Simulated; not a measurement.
# EuMg2Bi2: the cost of one run

Computed with an electronic-structure code (DFT PBE+U (U_eff = 6 eV on Eu 4f), scalar-relativistic, plane waves, PAW, unless a step's input says otherwise).

These runs use a low cutoff (300 eV) and a coarse mesh on purpose, to show what cheap settings give: their numbers aren't properties of the material.

### 1 Starting point

Symmetry: P-3m1, No. 164, trigonal system. The conventional cell has a = 4.772 Å, b = 4.772 Å, c = 7.837 Å, α = 90.00°, β = 90.00°, γ = 120.00°. Around Eu (site symmetry -3m) lie 6 Bi at 3.38 Å. Mg (site symmetry 3m) is surrounded by 4 Bi at 2.92 to 2.96 Å. Bi (site symmetry 3m) is surrounded by 4 Mg at 2.92 to 2.96 Å.

Coordinates:

```
CELL_PARAMETERS angstrom
4.77160 0.00000 0.00000
-2.38580 4.13233 0.00000
0.00000 0.00000 7.83650
ATOMIC_POSITIONS crystal
Eu 0.00000 0.00000 0.00000
Mg 0.66667 0.33333 0.62760
Mg 0.33333 0.66667 0.37240
Bi 0.66667 0.33333 0.24992
Bi 0.33333 0.66667 0.75008
```

Starting moments: Eu 7.00 μB.

### 2 First run, at the start cell

input.yaml

```yaml
crystal:
  lattice:
    - [4.7716, 0.0, 0.0]
    - [-2.3858, 4.1323268167, 0.0]
    - [0.0, 0.0, 7.8365]
  atoms:
    - { symbol: Eu, position: [0.0, 0.0, 0.0], spin: 7.0 }
    - { symbol: Mg, position: [0.6666666667, 0.3333333333, 0.6276] }
    - { symbol: Mg, position: [0.3333333333, 0.6666666667, 0.3724] }
    - { symbol: Bi, position: [0.6666666667, 0.3333333333, 0.24992] }
    - { symbol: Bi, position: [0.3333333333, 0.6666666667, 0.75008] }
basis:
  ecutwfc: 300
  ecutrho_ratio: 4
kpoints:
  mp_grid: { grid: [4, 4, 2] }
hamiltonian:
  xc: pbe
  hubbard: { sites: [{ species: Eu, l: f, u_eff: 6.0 }] }
scf:
  occupations: { method: gaussian, width: 0.05 }
output:
  forces: true
  stress: true
  eigenvalues: true
  populations: true
  hubbard: { sites: [{ species: Eu, l: f }] }
magnetization:
  spin_polarized: true
```

Started as:

```console
$ dft run input.yaml --threads 4 --pin off --max-ram 10240MiB --backend cpu --events-out ev --progress --plain --runs-dir out
```

**Question.** How long does this run take on 4 threads of Intel Xeon at 2.70GHz, shared host, and how much memory does it need?

About 8.3 s, with a peak of 0.5 GiB.
